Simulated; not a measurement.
# C: one candidate structure, part 3 of 4

Aim: relax C from this start, alpha-boron type (R-3m, No. 166), and see where it ends.

DFT PBE, scalar-relativistic, plane waves, PAW. Earlier steps stand in the parts before.

## (4) The relaxation

File input.yaml:

```yaml
crystal:
  lattice:
    - [2.5672777357, 1.4822184918, 7.431259079]
    - [-2.5672777357, 1.4822184918, 7.431259079]
    - [0.0, -2.9644369836, 7.431259079]
  atoms:
    - { symbol: C, position: [0.9246490956, 0.6510726088, 0.9246490956] }
    - { symbol: C, position: [0.9246490956, 0.9246490956, 0.6510726088] }
    - { symbol: C, position: [0.6510726088, 0.9246490956, 0.9246490956] }
    - { symbol: C, position: [0.0753509044, 0.3489273912, 0.0753509044] }
    - { symbol: C, position: [0.3489273912, 0.0753509044, 0.0753509044] }
    - { symbol: C, position: [0.0753509044, 0.0753509044, 0.3489273912] }
    - { symbol: C, position: [0.1514988061, 0.6967600524, 0.1514988061] }
    - { symbol: C, position: [0.1514988061, 0.1514988061, 0.6967600524] }
    - { symbol: C, position: [0.6967600524, 0.1514988061, 0.1514988061] }
    - { symbol: C, position: [0.8485011939, 0.3032399476, 0.8485011939] }
    - { symbol: C, position: [0.3032399476, 0.8485011939, 0.8485011939] }
    - { symbol: C, position: [0.8485011939, 0.8485011939, 0.3032399476] }
basis:
  ecutwfc: 420
kpoints:
  mp_grid: { grid: [9, 9, 9] }
hamiltonian:
  xc: pbe
scf:
  occupations: { method: gaussian, width: 0.1 }
output:
  forces: true
  stress: true
  eigenvalues: true
relax:
  adjacent_minimum: "off"
  f_tol: 0.01
  max_steps: 80
  cell: { stress_tol: 0.05 }
```

Standard output:

```text
Warning: RAYON_NUM_THREADS=1 ignored (pool sized by the plan → 1); use --threads N
basis.fft_grid_basis auto: the FFT boxes are laid along the combinations [[1, 0, -1], [0, 1, -1], [0, 0, 1]] of the cell's own vectors, 5.135, 5.135 and 8.001 Å long. The dense box has 36×36×54 points. Along the cell's own vectors, as sized, it would have 54×54×54, 2.25 times as many. Of the 12 symmetry operations that the crystal satisfies within crystal.symmetry.tolerance (time reversal apart; of a slab, those that keep its plane) the dense box along the cell's own vectors carries 12, and the one as laid loses 8 of those. basis.fft_grid_basis: typed keeps the cell's own vectors: state it where this run's energies or levels are differenced outside the engine with another run's, or held beside a run that keeps those vectors.
Engine: dft, x86_64-unknown-linux-gnu
Pseudopotentials: kind: paw
Pseudopotential: C, paw, valence charge 4, recommended cutoff 420 eV (normal), C.paw
Functional definition: PBE
  parameter kappa = 0.804
  parameter beta = 0.06672455060314922
  exchange = pbe_x(kappa = kappa, mu = beta*pi^2/3)
  correlation = pbe_c(beta = beta)
Crystal: 12 atoms, lattice volume = 169.668 Å³
Basis set: ecut = 420 eV, 3307 PW (Γ), FFT grids on a1−a3, a2−a3, a3, exchange–correlation on 72×72×108 points (8 copies of the dense FFT grid, shifted against one another)
Bands: 36, of which v1, the nominal top of the filled ones, is band 24 counted from 1 (23 counted from 0)
Symmetry: 12 space group operations
Space group: R-3m (ITA 166), of the structure as read, at distance tolerance 5.5e-5 Å
k-points: 85 of 729
Non-local potential: C, projectors of the file, l = 0: 2, l = 1: 2, l = 2: 1
PAW form: soft (Blöchl's): semilocal exchange-correlation on the pseudo side does not see the compensation charge
PAW one-centre angular grid: C, 110 points (default); XC on 64 Gauss nodes
Initial density: superposition of atomic densities (neutral atoms: chi_scale 0, normalization atom), corrected by the library's trained network
Initial wavefunctions: pseudopotential atomic-orbital guess
Functional: x = pbe(κ = 0.804, μ = 0.2195149727645171), c = pbe(β = 0.06672455060314922)
SCF iter   1: F=—  HF=-2994.079336 eV  |F-HF|=—  |Δ(HF+E_count)|=         —  Δρ=4.96e-2  dr2=1.26e1  ethr=1.77e-3  ⟨swp⟩=6.5  Hψ=14761  notcnv=0  defer=213
preconditioner: auto → LDOS  [metal: Δε(μ)=0.008 eV  Ē_g=12.504 eV  σ=0.100 eV  W_gap=0.04  n_scr=28 (ndim 8)  ℏωp=19.8 eV  f_vac=0.138  D(μ)=7.73/eV (n_scr^D=66)  β→1.0]
SCF iter   2: F=—  HF=-2993.585895 eV  |F-HF|=—  |Δ(HF+E_count)|=   4.93e-1  Δρ=2.28e-2  dr2=2.06e0  ethr=1.77e-3  ⟨swp⟩=2.7  Hψ=6390  notcnv=0  defer=337
SCF iter   3: F=—  HF=-2993.283934 eV  |F-HF|=—  |Δ(HF+E_count)|=   3.02e-1  Δρ=1.05e-2  dr2=7.80e-1  ethr=1.77e-3  ⟨swp⟩=2.0  Hψ=4343  notcnv=0  defer=343
SCF iter   4: F=—  HF=-2993.196260 eV  |F-HF|=—  |Δ(HF+E_count)|=   8.77e-2  Δρ=6.84e-3  dr2=3.41e-1  ethr=1.63e-3  ⟨swp⟩=1.0  Hψ=2711  notcnv=0  defer=344
SCF iter   5: F=—  HF=-2993.161466 eV  |F-HF|=—  |Δ(HF+E_count)|=   3.48e-2  Δρ=8.79e-3  dr2=5.60e-1  ethr=7.10e-4  ⟨swp⟩=1.6  Hψ=3797  notcnv=0  defer=409
SCF iter   6: F=—  HF=-2993.139825 eV  |F-HF|=—  |Δ(HF+E_count)|=   2.16e-2  Δρ=1.78e-3  dr2=2.36e-2  ethr=7.10e-4  ⟨swp⟩=1.0  Hψ=2589  notcnv=0  defer=409
SCF iter   7: F=—  HF=-2993.138560 eV  |F-HF|=—  |Δ(HF+E_count)|=   1.27e-3  Δρ=1.06e-3  dr2=8.34e-3  ethr=4.93e-5  ⟨swp⟩=1.1  Hψ=2852  notcnv=0  defer=401
SCF iter   8: F=—  HF=-2993.138206 eV  |F-HF|=—  |Δ(HF+E_count)|=   3.54e-4  Δρ=7.82e-4  dr2=4.30e-3  ethr=1.74e-5  ⟨swp⟩=1.3  Hψ=2614  notcnv=0  defer=401
SCF iter   9: F=—  HF=-2993.137948 eV  |F-HF|=—  |Δ(HF+E_count)|=   2.58e-4  Δρ=1.12e-4  dr2=8.25e-5  ethr=8.96e-6  ⟨swp⟩=1.4  Hψ=3550  notcnv=0  defer=396
SCF iter  10: F=—  HF=-2993.137847 eV  |F-HF|=—  |Δ(HF+E_count)|=   1.01e-4  Δρ=2.81e-5  dr2=1.27e-6  ethr=1.72e-7  ⟨swp⟩=2.0  Hψ=3398  notcnv=0  defer=396
SCF iter  11: F=—  HF=-2993.137847 eV  |F-HF|=—  |Δ(HF+E_count)|=   3.83e-7  Δρ=1.74e-5  dr2=9.89e-7  ethr=2.64e-9  ⟨swp⟩=2.1  Hψ=3826  notcnv=0  defer=396
SCF iter  12: F=—  HF=-2993.137847 eV  |F-HF|=—  |Δ(HF+E_count)|=   8.39e-8  Δρ=8.68e-6  dr2=4.40e-7  ethr=2.06e-9  ⟨swp⟩=1.2  Hψ=2870  notcnv=0  defer=396
SCF iter  13: F=-2993.137847 eV  HF=-2993.137847 eV  |F-HF|=5.89e-8  |Δ(HF+E_count)|=   1.82e-8  Δρ=3.01e-6  dr2=6.36e-8  ethr=2.08e-10  ⟨swp⟩=11.9  Hψ=17966  notcnv=0
SCF 1 converged in 13 iterations: F = -2993.137847 eV  dr2 = 6.36e-8
relax step   1: F+E_penalty+E_count = -2993.13784656 eV  Δ(F+E_penalty+E_count) = +0.000e0 eV  max|allowed force component| = 1.001e-1 eV/Å  Δτ_max = 0.0000 Å  P = -0.010 GPa  Ω = 169.668 Å³  (13 SCF iters, dr2 threshold 1.00e-7 eV, accepted)
Crystal: 12 atoms, lattice volume = 171.649 Å³
Basis set: ecut = 420 eV, 3337 PW (Γ), FFT grids on a1−a3, a2−a3, a3, exchange–correlation on 72×72×108 points (8 copies of the dense FFT grid, shifted against one another)
Initial density: handed on by an earlier stage of this run
Initial wavefunctions: those handed on with the density
iter 1 solved again at ethr=1.06e-5 eV; its pass at ethr=3.10e-3 eV (dr2=5.08e-3 eV) is discarded
SCF iter   1: F=—  HF=-2993.138170 eV  |F-HF|=—  |Δ(HF+E_count)|=         —  Δρ=1.28e-3  dr2=5.08e-3  ethr=1.06e-5  ⟨swp⟩=2.0  Hψ=15083  notcnv=0
preconditioner: auto → LDOS  [metal: Δε(μ)=0.038 eV  Ē_g=12.564 eV  σ=0.100 eV  W_gap=0.21  n_scr=28 (ndim 8)  ℏωp=19.6 eV  f_vac=0.188  D(μ)=5.64/eV (n_scr^D=34)  β→1.0]
SCF iter   2: F=—  HF=-2993.136906 eV  |F-HF|=—  |Δ(HF+E_count)|=   1.26e-3  Δρ=5.39e-4  dr2=3.35e-4  ethr=1.06e-5  ⟨swp⟩=2.0  Hψ=5100  notcnv=0
SCF iter   3: F=—  HF=-2993.136884 eV  |F-HF|=—  |Δ(HF+E_count)|=   2.20e-5  Δρ=1.50e-4  dr2=5.75e-5  ethr=6.98e-7  ⟨swp⟩=2.0  Hψ=5100  notcnv=0
SCF iter   4: F=—  HF=-2993.136879 eV  |F-HF|=—  |Δ(HF+E_count)|=   5.00e-6  Δρ=4.25e-5  dr2=5.06e-6  ethr=1.20e-7  ⟨swp⟩=2.0  Hψ=4847  notcnv=0
SCF iter   5: F=-2993.136878 eV  HF=-2993.136878 eV  |F-HF|=2.17e-8  |Δ(HF+E_count)|=   9.25e-7  Δρ=7.89e-6  dr2=1.46e-7  ethr=1.30e-9  ⟨swp⟩=10.0  Hψ=16612  notcnv=0
SCF 2 converged in 5 iterations: F = -2993.136878 eV  dr2 = 1.46e-7
relax step   2: F+E_penalty+E_count = -2993.13687759 eV  Δ(F+E_penalty+E_count) = +9.690e-4 eV  max|allowed force component| = 4.501e-2 eV/Å  Δτ_max = 0.0017 Å  P = -0.000 GPa  Ω = 171.649 Å³  energy of the carried Pulay correction = -4.452e-3 eV  (5 SCF iters, dr2 threshold 6.26e-7 eV, accepted)
Crystal: 12 atoms, lattice volume = 173.713 Å³
Basis set: ecut = 420 eV, 3397 PW (Γ), FFT grids on a1−a3, a2−a3, a3, exchange–correlation on 72×72×108 points (8 copies of the dense FFT grid, shifted against one another)
iter 1 solved again at ethr=8.59e-6 eV; its pass at ethr=3.10e-3 eV (dr2=4.12e-3 eV) is discarded
SCF iter   1: F=—  HF=-2993.134813 eV  |F-HF|=—  |Δ(HF+E_count)|=         —  Δρ=1.23e-3  dr2=4.18e-3  ethr=8.59e-6  ⟨swp⟩=2.0  Hψ=15143  notcnv=0
preconditioner: auto → LDOS  [metal: Δε(μ)=0.046 eV  Ē_g=12.553 eV  σ=0.100 eV  W_gap=0.26  n_scr=28 (ndim 8)  ℏωp=19.5 eV  f_vac=0.200  D(μ)=5.48/eV (n_scr^D=28)  β→1.0]
SCF iter   2: F=—  HF=-2993.133515 eV  |F-HF|=—  |Δ(HF+E_count)|=   1.30e-3  Δρ=5.78e-4  dr2=4.23e-4  ethr=8.59e-6  ⟨swp⟩=2.0  Hψ=5100  notcnv=0
SCF iter   3: F=—  HF=-2993.133524 eV  |F-HF|=—  |Δ(HF+E_count)|=   8.75e-6  Δρ=1.47e-4  dr2=5.22e-5  ethr=8.81e-7  ⟨swp⟩=2.0  Hψ=5100  notcnv=0
SCF iter   4: F=—  HF=-2993.133492 eV  |F-HF|=—  |Δ(HF+E_count)|=   3.18e-5  Δρ=3.69e-5  dr2=3.54e-6  ethr=1.09e-7  ⟨swp⟩=2.0  Hψ=4963  notcnv=0
SCF iter   5: F=-2993.133492 eV  HF=-2993.133492 eV  |F-HF|=3.02e-8  |Δ(HF+E_count)|=   3.53e-7  Δρ=6.64e-6  dr2=7.99e-8  ethr=2.64e-10  ⟨swp⟩=8.4  Hψ=16853  notcnv=0
SCF 3 converged in 5 iterations: F = -2993.133492 eV  dr2 = 7.99e-8
relax step   3: F+E_penalty+E_count = -2993.13349213 eV  Δ(F+E_penalty+E_count) = +3.385e-3 eV  max|allowed force component| = 4.514e-3 eV/Å  Δτ_max = 0.0014 Å  P = +0.003 GPa  Ω = 173.713 Å³  energy of the carried Pulay correction = -9.033e-3 eV  (5 SCF iters, dr2 threshold 1.27e-7 eV, accepted)
[... from here on, the SCF cycles and remarks between the steps are left out ...]
relax step   4: F+E_penalty+E_count = -2993.14607503 eV  Δ(F+E_penalty+E_count) = -1.258e-2 eV  max|allowed force component| = 3.920e-3 eV/Å  Δτ_max = 0.0000 Å  P = +0.099 GPa  Ω = 173.713 Å³  stress off target by 2.40e-1 GPa  SCF on the basis re-selected at this cell (its energy is not comparable with the rows above)  (6 SCF iters)
relax step   5: F+E_penalty+E_count = -2993.14146716 eV  Δ(F+E_penalty+E_count) = +4.608e-3 eV  max|allowed force component| = 1.013e-2 eV/Å  Δτ_max = 0.0005 Å  P = +0.037 GPa  Ω = 176.540 Å³  energy of the carried Pulay correction = -7.382e-3 eV  (6 SCF iters, dr2 threshold 1.44e-7 eV, accepted)
relax step   6: F+E_penalty+E_count = -2993.13874115 eV  Δ(F+E_penalty+E_count) = +2.726e-3 eV  max|allowed force component| = 6.293e-2 eV/Å  Δτ_max = 0.0031 Å  P = -0.044 GPa  Ω = 177.440 Å³  energy of the carried Pulay correction = -9.953e-3 eV  (6 SCF iters, dr2 threshold 1.41e-8 eV, rejected (line search))
relax step   7: F+E_penalty+E_count = -2993.14017683 eV  Δ(F+E_penalty+E_count) = +1.290e-3 eV  max|allowed force component| = 5.032e-3 eV/Å  Δτ_max = 0.0002 Å  P = +0.019 GPa  Ω = 177.090 Å³  energy of the carried Pulay correction = -8.885e-3 eV  (7 SCF iters, accepted)
relax step   8: F+E_penalty+E_count = -2993.13844626 eV  Δ(F+E_penalty+E_count) = +1.731e-3 eV  max|allowed force component| = 4.196e-4 eV/Å  Δτ_max = 0.0002 Å  P = +0.001 GPa  Ω = 177.746 Å³  energy of the carried Pulay correction = -1.070e-2 eV  (7 SCF iters, accepted)
relax step   9: F+E_penalty+E_count = -2993.15068553 eV  Δ(F+E_penalty+E_count) = -1.224e-2 eV  max|allowed force component| = 3.002e-4 eV/Å  Δτ_max = 0.0000 Å  P = +0.046 GPa  Ω = 177.746 Å³  stress off target by 1.35e-1 GPa  SCF on the basis re-selected at this cell (its energy is not comparable with the rows above)  (5 SCF iters)
relax step  10: F+E_penalty+E_count = -2993.14625767 eV  Δ(F+E_penalty+E_count) = +4.428e-3 eV  max|allowed force component| = 1.401e-3 eV/Å  Δτ_max = 0.0006 Å  P = +0.025 GPa  Ω = 179.926 Å³  energy of the carried Pulay correction = -5.608e-3 eV  (6 SCF iters, dr2 threshold 4.58e-8 eV, accepted)
relax step  11: F+E_penalty+E_count = -2993.14407531 eV  Δ(F+E_penalty+E_count) = +2.182e-3 eV  max|allowed force component| = 1.583e-3 eV/Å  Δτ_max = 0.0001 Å  P = -0.012 GPa  Ω = 180.770 Å³  energy of the carried Pulay correction = -7.881e-3 eV  (7 SCF iters, accepted)
relax step  12: F+E_penalty+E_count = -2993.15269676 eV  Δ(F+E_penalty+E_count) = -8.621e-3 eV  max|allowed force component| = 1.892e-3 eV/Å  Δτ_max = 0.0000 Å  P = +0.003 GPa  Ω = 180.770 Å³  stress off target by 7.63e-2 GPa  SCF on the basis re-selected at this cell (its energy is not comparable with the rows above)  (5 SCF iters)
relax step  13: F+E_penalty+E_count = -2993.14910074 eV  Δ(F+E_penalty+E_count) = +3.596e-3 eV  max|allowed force component| = 6.959e-3 eV/Å  Δτ_max = 0.0002 Å  P = +0.048 GPa  Ω = 182.375 Å³  energy of the carried Pulay correction = -4.041e-3 eV  (6 SCF iters, dr2 threshold 1.45e-8 eV, accepted)
relax step  14: F+E_penalty+E_count = -2993.14841461 eV  Δ(F+E_penalty+E_count) = +6.861e-4 eV  max|allowed force component| = 1.479e-3 eV/Å  Δτ_max = 0.0001 Å  P = +0.002 GPa  Ω = 182.655 Å³  energy of the carried Pulay correction = -4.744e-3 eV  (5 SCF iters, dr2 threshold 1.14e-8 eV, accepted)
iter 1 solved again at ethr=1.84e-7 eV; its pass at ethr=3.10e-3 eV (dr2=8.83e-5 eV) is discarded
SCF iter   1: F=—  HF=-2993.153516 eV  |F-HF|=—  |Δ(HF+E_count)|=         —  Δρ=6.50e-5  dr2=1.31e-6  ethr=1.84e-7  ⟨swp⟩=3.1  Hψ=24012  notcnv=0
preconditioner: auto → LDOS  [metal: Δε(μ)=0.075 eV  Ē_g=12.512 eV  σ=0.100 eV  W_gap=0.41  n_scr=28 (ndim 8)  ℏωp=19.0 eV  f_vac=0.243  D(μ)=5.37/eV (n_scr^D=28)  β→1.0]
SCF iter   2: F=—  HF=-2993.153476 eV  |F-HF|=—  |Δ(HF+E_count)|=   4.05e-5  Δρ=6.80e-6  dr2=1.03e-7  ethr=2.73e-9  ⟨swp⟩=2.0  Hψ=5114  notcnv=0
SCF iter   3: F=—  HF=-2993.153476 eV  |F-HF|=—  |Δ(HF+E_count)|=   1.21e-8  Δρ=1.40e-6  dr2=4.35e-9  ethr=2.14e-10  ⟨swp⟩=2.1  Hψ=4497  notcnv=0
SCF iter   4: F=—  HF=-2993.153476 eV  |F-HF|=—  |Δ(HF+E_count)|=   1.34e-9  Δρ=4.98e-7  dr2=7.12e-10  ethr=9.06e-12  ⟨swp⟩=2.0  Hψ=4946  notcnv=0
SCF iter   5: F=-2993.153476 eV  HF=-2993.153476 eV  |F-HF|=5.46e-12  |Δ(HF+E_count)|=  1.51e-10  Δρ=9.65e-8  dr2=1.63e-11  ethr=1.00e-12  ⟨swp⟩=9.0  Hψ=15263  notcnv=0
SCF 15 converged in 5 iterations: F = -2993.153476 eV  dr2 = 1.63e-11
relax step  15: F+E_penalty+E_count = -2993.15347552 eV  Δ(F+E_penalty+E_count) = -5.061e-3 eV  max|allowed force component| = 1.454e-3 eV/Å  Δτ_max = 0.0000 Å  P = +0.010 GPa  Ω = 182.655 Å³  stress off target by 4.55e-2 GPa  SCF on the basis re-selected at this cell (its energy is not comparable with the rows above)  (5 SCF iters)
basis re-selected at this cell: Δ(F+E_penalty+E_count) = -5.061e-3 eV, ΔP = +0.008 GPa vs the last step (what re-selecting the basis moved, of the pressure what is left beyond the Pulay correction that the steps carried, after the strain that the cell walked since its last selection, with what the two solves' SCF thresholds leave and, on support functions, any second-order correction that the steps lacked; it is no measure of the basis error at this ecutwfc). This SCF's stress stands 4.55e-2 GPa from its target on what of the cell is left free (relax.cell.stress_tol is 5.00e-2 GPa) and its largest allowed force component is 1.45e-3 eV/Å (relax.f_tol is 1.00e-2 eV/Å): within both
SCF converged after 5 iterations
Free energy (F): -2993.153476 eV
Harris-Foulkes:  -2993.153476 eV  (|F-HF|=5.46e-12)
Internal energy: -2993.126623 eV  (E = F + TS)
E sigma→0 (E₀):  -2993.140049 eV
Entropy (-TS):   -0.026853 eV (-2.238 meV/atom)
Fermi energy:    1.048685 eV
--- Per-component energies (eV) ---
  E_band       = -318.714919
  E_kinetic    = 1067.706244
  E_local      = -2830.044545  (includes V_loc(G=0)·N_el)
  E_nonlocal   = 329.219392
  E_hartree    = 944.903894
  E_xc         = -562.721855
  E_vxc        = -695.039355  (∫ρ·V_xc dr)
  E_paw        = -1191.156030  (= ΣΔE_a)
  E_vpaw       = -80.364555  (= ΣTr[D̂ρ^β])
  E_aug_tail   = 0.000095  (compensation charges beyond the density's cutoff)
  E_ewald      = -751.033818
  E_smearing   = -0.026853  (= −TS)
  E_closure    = -0.000000  (closes the sum)
  Σ components = -2993.153476   (vs F -2993.153476, Δ=0.00e0)
--- Forces (eV/Å), atoms counted from 1 ---
  atom   1  C     -0.00021812     0.00012593     0.00145417
  atom   2  C     -0.00000000    -0.00025186     0.00145417
  atom   3  C      0.00021812     0.00012593     0.00145417
  atom   4  C      0.00021812    -0.00012593    -0.00145417
  atom   5  C     -0.00021812    -0.00012593    -0.00145417
  atom   6  C      0.00000000     0.00025186    -0.00145417
  atom   7  C     -0.00017935     0.00010355    -0.00003020
  atom   8  C      0.00000000    -0.00020709    -0.00003020
  atom   9  C      0.00017935     0.00010355    -0.00003020
  atom  10  C      0.00017935    -0.00010355     0.00003020
  atom  11  C     -0.00017935    -0.00010355     0.00003020
  atom  12  C     -0.00000000     0.00020709     0.00003020
  max |Σ_I F_I| component: 6.95e-18 eV/Å
--- Stress (GPa, compression-positive) ---
       -0.008305       0.000000       0.000000
        0.000000      -0.008305      -0.000000
        0.000000      -0.000000       0.045457
  P = ⅓ Tr σ = 0.0096 GPa (0.096 kbar)
--- Band table (eV; the first three rows and the last of 85) ---
  k-point 0: bands = ["-17.6441", "-16.2714", "-16.1802", "-12.2227", "-12.2227", "-11.5000", "-11.5000", "-9.2118", "-8.4805", "-8.4805", "-5.8207", "-5.8207", "-5.4289", "-5.2545", "-5.2320", "-3.9678", "-1.1692", "-0.6950", "-0.3923", "-0.3923", "-0.3295", "-0.3295", "0.9549", "0.9549", "1.3617", "1.3617", "4.2427", "4.2427", "5.0800", "5.0800", "5.9059", "6.1100", "8.1516", "8.3736", "8.6636", "8.6636"]
  k-point 1: bands = ["-17.6133", "-16.2527", "-16.2331", "-12.2950", "-12.2427", "-11.5162", "-11.4419", "-9.2878", "-8.4755", "-8.4023", "-5.7102", "-5.6971", "-5.3694", "-5.3100", "-5.0757", "-3.9345", "-1.5381", "-0.6454", "-0.5714", "-0.5108", "-0.4328", "-0.3790", "0.9429", "1.0851", "1.2947", "1.4131", "4.1124", "4.2389", "5.0011", "5.1508", "5.9905", "6.3776", "8.0463", "8.5086", "8.7063", "8.7243"]
  k-point 2: bands = ["-17.5244", "-16.3760", "-16.2035", "-12.4716", "-12.2912", "-11.5563", "-11.2850", "-9.4827", "-8.4721", "-8.1919", "-5.4664", "-5.4223", "-5.3386", "-5.1949", "-4.6241", "-3.8444", "-2.2278", "-1.3481", "-0.8641", "-0.6505", "-0.4300", "-0.3205", "0.5241", "0.9077", "1.1424", "2.2953", "3.7139", "4.2197", "4.8281", "5.3347", "6.2504", "6.9827", "7.7218", "8.7120", "8.8614", "8.8841"]
  k-point 84: bands = ["-17.6130", "-16.2552", "-16.2311", "-12.2952", "-12.2430", "-11.5157", "-11.4415", "-9.2881", "-8.4757", "-8.4024", "-5.7101", "-5.6971", "-5.3504", "-5.3099", "-5.0392", "-4.0141", "-1.5469", "-0.6419", "-0.5685", "-0.4981", "-0.4470", "-0.4069", "0.9923", "1.0917", "1.2836", "1.4284", "4.1154", "4.2421", "4.9772", "5.1282", "6.3776", "6.5434", "7.4266", "8.5810", "8.7087", "8.7464"]
--- Relaxed structure (11 steps of the walk, 10 accepted, 4 SCFs on fresh bases) ---
  F+E_penalty+E_count = -2993.15347552 eV   max|allowed force component| = 1.454e-3 eV/Å   (the final SCF, on the basis selected at the relaxed cell)
  cell:  # Å, volume = 182.6553 Å³
    - [2.5684879692892144, 1.4829172204794434, 7.992573823715602]
    - [-2.5684879692892144, 1.4829172204794434, 7.992573823715602]
    - [6.159792452454617e-33, -2.965834440958886, 7.992573823715602]
  atoms:
    - { symbol: C, position: [0.9246164369178712, 0.650845763900606, 0.9246164369178711] }
    - { symbol: C, position: [0.9246164369178711, 0.9246164369178711, 0.650845763900606] }
    - { symbol: C, position: [0.650845763900606, 0.9246164369178712, 0.9246164369178711] }
    - { symbol: C, position: [0.07538356308212896, 0.349154236099394, 0.075383563082129] }
    - { symbol: C, position: [0.349154236099394, 0.07538356308212896, 0.075383563082129] }
    - { symbol: C, position: [0.07538356308212897, 0.07538356308212897, 0.349154236099394] }
    - { symbol: C, position: [0.1512202827159627, 0.6974524566678012, 0.15122028271596272] }
    - { symbol: C, position: [0.15122028271596263, 0.15122028271596263, 0.6974524566678013] }
    - { symbol: C, position: [0.6974524566678012, 0.1512202827159627, 0.15122028271596272] }
    - { symbol: C, position: [0.8487797172840372, 0.30254754333219863, 0.8487797172840372] }
    - { symbol: C, position: [0.30254754333219863, 0.8487797172840372, 0.8487797172840372] }
    - { symbol: C, position: [0.8487797172840373, 0.8487797172840373, 0.3025475433321987] }
```

Run time: 6.2 min. Hardware: 1 thread of an x86-64 CPU, shared host; peak memory 0.8 GiB.

Relaxation path:

```
step  energy from step 1 (eV/cell)  largest force component (eV/Å)  pressure (GPa)  volume (Å³)
   1                        0.0000                          0.1001           -0.01       169.67
   2                        0.0010                          0.0450            0.00       171.65
   3                        0.0044                          0.0045            0.00       173.71
   4                       -0.0082                          0.0039            0.10       173.71
   5                       -0.0036                          0.0101            0.04       176.54
   6                       -0.0009                          0.0629           -0.04       177.44
   7                       -0.0023                          0.0050            0.02       177.09
   8                       -0.0006                          0.0004            0.00       177.75
   9                       -0.0128                          0.0003            0.05       177.75
  10                       -0.0084                          0.0014            0.02       179.93
  11                       -0.0062                          0.0016           -0.01       180.77
  12                       -0.0149                          0.0019            0.00       180.77
  13                       -0.0113                          0.0070            0.05       182.37
  14                       -0.0106                          0.0015            0.00       182.66
  15                       -0.0156                          0.0015            0.01       182.66
```

Step 1 is the start. Steps 4, 9, 12, 15 each repeat the geometry before them on a plane-wave basis chosen anew, so the energy can jump there without any move. The walk judges its steps with a correction for the finite basis (Pulay term) that this column leaves out, so accepted steps can climb here and lower ones be refused.

Lengths and angles in the start's conventional setting:

|  | before | after | change |
| --- | --- | --- | --- |
| a (Å) | 5.135 | 5.137 | 0.0 % |
| b (Å) | 5.135 | 5.137 | 0.0 % |
| c (Å) | 22.294 | 23.978 | +7.6 % |
| volume (Å³/atom) | 14.14 | 15.22 | +7.7 % |
| shortest distance (Å) | 1.342 | 1.342 | 0.0 % |
| space group (0.01 Å) | R-3m | R-3m | same |

The run keeps the 12 symmetry operations of the start, so it could not have lowered the symmetry.

(Continued in part 4 of 4.)
